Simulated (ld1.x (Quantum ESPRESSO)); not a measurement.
# Mn: generating and testing a TM potential

Task: generate the file, and judge it by its errors in other configurations, its logarithmic derivatives, its ghosts and its cutoff.

The numbers are computed with ld1.x (Quantum ESPRESSO) 7.5 (LDA (PW92), scalar-relativistic, spin-unpolarised reference atom).

### Step 1. The atom and the settings

The settings as typed:

```json
{"element": "manganese (Mn, Z = 25)", "type": "norm-conserving Troullier–Martins (Kleinman–Bylander form)", "frozen core": "[Ne]", "valence charge": "15", "reference configuration": "3s2 3p6 3d5 4s1.5 4p0.5", "partial waves": "3p (bound): rc 1.30 bohr; 3d (bound): rc 1.00 bohr; 3s (bound): rc 0.90 bohr", "occupied shells without a wave": "4p, 4s", "local potential": "the s channel", "core correction": "Bessel-smoothed model core inside 0.60 bohr"}
```

An earlier all-electron run gives the scale for the radii.

All-electron outer shells of the reference configuration (LDA (PW92), scalar-relativistic, ld1.x):

```json
{"shell": "2s", "level (eV)": "-743.00", "outermost node (bohr)": "0.08", "outermost maximum (bohr)": "0.23"}
{"shell": "2p", "level (eV)": "-630.57", "outermost node (bohr)": "–", "outermost maximum (bohr)": "0.19"}
{"shell": "3s", "level (eV)": "-86.25", "outermost node (bohr)": "0.34", "outermost maximum (bohr)": "0.74"}
{"shell": "3p", "level (eV)": "-55.33", "outermost node (bohr)": "0.31", "outermost maximum (bohr)": "0.75"}
{"shell": "3d", "level (eV)": "-7.82", "outermost node (bohr)": "–", "outermost maximum (bohr)": "0.75"}
{"shell": "4s", "level (eV)": "-5.81", "outermost node (bohr)": "1.05", "outermost maximum (bohr)": "2.47"}
{"shell": "4p", "level (eV)": "-1.89", "outermost node (bohr)": "1.16", "outermost maximum (bohr)": "3.34"}
```

### Step 2. The generation run

File Mn.in:

```
 &input
   title='Mn', zed=25., rel=1, dft='PW', iswitch=3,
   config='[Ar] 3d5 4s1.5 4p0.5',
   nld=3, rlderiv=1.40, eminld=-8.0, emaxld=5.0, deld=0.04
 /
 &inputp
   pseudotype=2, tm=.true., lloc=0,
   nlcc=.true., new_core_ps=.true., rcore=0.60,
   file_pseudopw='Mn.UPF', file_wfcaegen='ae.wfc', file_wfcncgen='nc.wfc', file_beta='beta', file_chi='chi'
 /
3
3P  2  1   6.00   0.00  1.30  1.30  0.0
3D  3  2   5.00   0.00  1.00  1.00  0.0
3S  1  0   2.00   0.00  0.90  0.90  0.0
 &test
   configts(1)='3s2 3p6 3d5 4s1.5 4p0.5'
 /
```

On the command line:

```sh
$ ld1.x < Mn.in > Mn.out
```

The output, Mn.out (without the banner and most projector matrices):

```text
     Program LD1 v.7.5
     --------------------------- All-electron run ----------------------------

     Mn
     scalar relativistic calculation

     atomic number is 25.00
     dft =PW   lsd =0 sic =0 latt =0  beta=0.20 tr2=1.0E-14
     Exchange-correlation= PW
                           (   1   4   0   0   0   0   0)
     mesh =1187 r(mesh) = 100.09544 a.u. xmin = -7.00 dx = 0.01250
     1 Ry =  13.60569312 eV, c = 137.03599908

     n l     nl                  e(Ry)          e(Ha)          e(eV)
     1 0     1S 1( 2.00)      -471.5266      -235.7633     -6415.4467
     2 0     2S 1( 2.00)       -54.6097       -27.3048      -743.0024
     2 1     2P 1( 6.00)       -46.3459       -23.1729      -630.5675
     3 0     3S 1( 2.00)        -6.3390        -3.1695       -86.2471
     3 1     3P 1( 6.00)        -4.0667        -2.0334       -55.3306
     3 2     3D 1( 5.00)        -0.5746        -0.2873        -7.8181
     4 0     4S 1( 1.50)        -0.4271        -0.2136        -5.8116
     4 1     4P 1( 0.50)        -0.1389        -0.0694        -1.8894

     final scf error:  8.9E-15 reached in  29 iterations

     Etot =   -2312.140996 Ry,   -1156.070498 Ha,  -31458.280849 eV

     Ekin =    2336.514369 Ry,    1168.257184 Ha,   31789.897480 eV
     Encl =   -5522.556866 Ry,   -2761.278433 Ha,  -75138.213972 eV
     Eh   =     973.294994 Ry,     486.647497 Ha,   13242.353000 eV
     Exc  =     -99.393492 Ry,     -49.696746 Ha,   -1352.317356 eV

     normalization and overlap integrals

     s(1S/1S) =  1.000000  <r> =   0.0610  <r2> =    0.0050  r(max) =   0.0400
     s(2S/2S) =  1.000000  <r> =   0.2801  <r2> =    0.0927  r(max) =   0.2331
     s(2P/2P) =  1.000000  <r> =   0.2474  <r2> =    0.0753  r(max) =   0.1885
     s(3S/3S) =  1.000000  <r> =   0.8533  <r2> =    0.8414  r(max) =   0.7361
     s(3P/3P) =  1.000000  <r> =   0.9054  <r2> =    0.9683  r(max) =   0.7547
     s(3D/3D) =  1.000000  <r> =   1.2133  <r2> =    1.9827  r(max) =   0.7547
     s(4S/4S) =  1.000000  <r> =   3.0287  <r2> =   10.6504  r(max) =   2.4747
     s(4P/4P) =  1.000000  <r> =   4.3149  <r2> =   22.1969  r(max) =   3.3405

     ------------------------ End of All-electron run ------------------------

     --------------------- Generating NC pseudopotential ---------------------

      Generating local pot.: lloc=0, matching radius rcloc =   0.9000

      Computing core charge for nlcc:

       r > 0.60 : true rho core
      Core charge pseudized with two Bessel functions
      Integrated core pseudo-charge :   4.70

      Wfc   3P  rcut= 1.292  Using Troullier-Martins method

      Wfc   3D  rcut= 1.006  Using Troullier-Martins method

     ------------------- End of pseudopotential generation -------------------

     [... the all-electron block is printed once more ...]


     Computing logarithmic derivative in   1.40129
     Computing logarithmic derivative in   1.40129
     Computing the partial wave expansion
       no projector for channel:   0
     R is outside the sphere for l=    1 j= 0.00
     R is outside the sphere for l=    2 j= 0.00

     ---------------------- Testing the pseudopotential ----------------------

     Mn
     scalar relativistic calculation

     atomic number is 25.00   valence charge is 15.00
     dft =PW   lsd =0 sic =0 latt =0  beta=0.20 tr2=1.0E-14
     mesh =1187 r(mesh) = 100.09544 xmin = -7.00 dx = 0.01250

     n l     nl             e AE (Ry)        e PS (Ry)    De AE-PS (Ry)
     1 0     3S   1( 2.00)       -6.33905       -6.33917        0.00012
     2 1     3P   1( 6.00)       -4.06673       -4.06674        0.00001
     3 2     3D   1( 5.00)       -0.57462       -0.57460       -0.00002
     2 0     4S   1( 1.50)       -0.42715       -0.43238        0.00523  !
     3 1     4P   1( 0.50)       -0.13887       -0.13980        0.00093

     eps = 8.3E-15  iter = 16

     Etot =   -2312.140996 Ry,   -1156.070498 Ha,  -31458.280849 eV
     Etotps =  -216.463321 Ry,    -108.231660 Ha,   -2945.133514 eV

     Ekin =     107.639275 Ry,      53.819637 Ha,    1464.506942 eV
     Encl =    -427.378181 Ry,    -213.689090 Ha,   -5814.776372 eV
     Ehrt =     173.728106 Ry,      86.864053 Ha,    2363.691292 eV
     Ecxc =     -32.521814 Ry,     -16.260907 Ha,    -442.481819 eV
     (Ecc =      -7.994906 Ry,      -3.997453 Ha,    -108.776235 eV)
     Epseu=     -37.930707 Ry,     -18.965353 Ha,    -516.073556 eV

     ---------------------- End of pseudopotential test ----------------------
```

Run time: 1.5 s. Hardware: 1 thread of Neoverse-V2, shared host. This counts the later configuration tests of the new file too.

Partial waves on a coarse radial grid (AE all-electron, PS pseudo):

```
r (bohr)    3s AE   3s PS   3d AE   3d PS
   0.065   0.1486  0.0759  0.0209  0.0055
   0.130  -0.4491  0.1564  0.1055  0.0418
   0.195  -0.6426  0.2461  0.2342  0.1276
   0.260  -0.4666  0.3496  0.3770  0.2628
   0.325  -0.1123  0.4707  0.5127  0.4280
   0.390   0.2760  0.6100  0.6300  0.5935
   0.455   0.6184  0.7628  0.7240  0.7321
   0.520   0.8822  0.9165  0.7945  0.8288
   0.585   1.0614  1.0524  0.8431  0.8832
   0.650   1.1646  1.1505  0.8729  0.9048
   0.715   1.2054  1.1985  0.8871  0.9059
   0.780   1.1990  1.1975  0.8888  0.8968
   0.845   1.1588  1.1587  0.8810  0.8831
   0.910   1.0960  1.0960  0.8660  0.8662
   0.975   1.0195  1.0195  0.8458  0.8458
   1.040   0.9362  0.9362  0.8218  0.8218
   1.105   0.8507  0.8507  0.7953  0.7953
   1.170   0.7665  0.7665  0.7673  0.7673
   1.235   0.6859  0.6859  0.7383  0.7383
   1.300   0.6101  0.6101  0.7090  0.7090
   1.365   0.5401  0.5401  0.6797  0.6797
   1.430   0.4761  0.4761  0.6507  0.6507
   1.495   0.4182  0.4182  0.6223  0.6223
   1.560   0.3662  0.3662  0.5946  0.5946
   1.625   0.3199  0.3199  0.5678  0.5678
   1.690   0.2787  0.2787  0.5418  0.5418
```

(Continued in part 2 of 2.)
